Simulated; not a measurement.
# Te2Mo: the cost of one run

Method: DFT PBE+D3(BJ), scalar-relativistic, plane waves, PAW.

4 further runs of the same task are left out: 4 set aside as unsound or not needed. Runs told in other sessions of the task aren't counted.

## (1) Starting point

It takes space group Cm (No. 8, monoclinic). Conventional cell: a = 6.070 Å, b = 3.505 Å, c = 24.766 Å, α = 90.00°, β = 90.00°, γ = 90.00°. Mo (site symmetry m) has 6 Te at 2.72 Å in its first shell of neighbours. Around Te (site symmetry m) lie 3 Mo at 2.72 Å.

Coordinates:

```xyz
6
Lattice="3.5046 0.0000 0.0000 -1.7523 3.0351 0.0000 0.0000 0.0000 24.7664" Properties=species:S:1:pos:R:3 pbc="T T T"
Mo    0.0000    0.0000    6.3166
Te    0.0000    2.0234    8.1332
Te    0.0000    2.0234    4.5000
Mo    4.6728   -2.6978   13.0798
Te    4.6728   -0.6745   14.8964
Te    4.6728   -0.6745   11.2632
```

This is the geometry of the first run shown, built on a cell relaxed beforehand with the same method.

## (2) What is varied

Atoms count from 1 in the order of the input.

The upper layer of a bilayer is slid along a line and lifted, both layers rigid.

First coordinate, slide of the upper layer along the long diagonal of the hexagonal surface cell, from Te6 above Te2: 9 values from 0.00 to 5.40 Å, periodic. Second coordinate, distance between the facing planes of atoms: 6 values from 3.13 to 4.93 Å.

Nothing else is relaxed. Energies count from the two layers apart. Points are written as (first, second).

## (3) Point (5.40 Å, 3.13 Å)

A dipole layer in the vacuum cancels the field that periodic copies would set up if the slab's two faces differ.

File input.yaml:

```yaml
crystal:
  lattice:
    - [3.5045972557, 0.0, 0.0]
    - [-1.7522986278, 3.0350702534, 0.0]
    - [0.0, 0.0, 24.7664286208]
  atoms:
    - { symbol: Mo, position: [0.0, 0.0, 0.2550471548] }
    - { symbol: Te, position: [0.3333333333, 0.6666666667, 0.3283967356] }
    - { symbol: Te, position: [0.3333333333, 0.6666666667, 0.1816975741] }
    - { symbol: Mo, position: [0.8888888889, -0.8888888889, 0.5281270734] }
    - { symbol: Te, position: [1.2222222222, -0.2222222222, 0.6014766541] }
    - { symbol: Te, position: [1.2222222222, -0.2222222222, 0.4547774927] }
basis:
  ecutwfc: 420
kpoints:
  mp_grid: { grid: [9, 9, 1] }
hamiltonian:
  xc: pbe
  pseudopotentials: { kind: paw, paw: { folder: soft_1 } }
  dispersion: d3bj
scf:
  occupations: { method: gaussian, width: 0.05 }
output:
  forces: true
  eigenvalues: true
efield:
  axis: 3
  dipole_correction: true
  ramp_width: 0.04
```

Launch:

```
$ dft run input.yaml --threads 2 --pin off --max-ram 6144MiB --backend cpu --events-out ev --progress --plain --runs-dir out
```

What time and memory should one allow on 2 threads of Intel Xeon 6975P-C (Granite Rapids), shared host?

About 16 s, with a peak of 0.67 GiB.
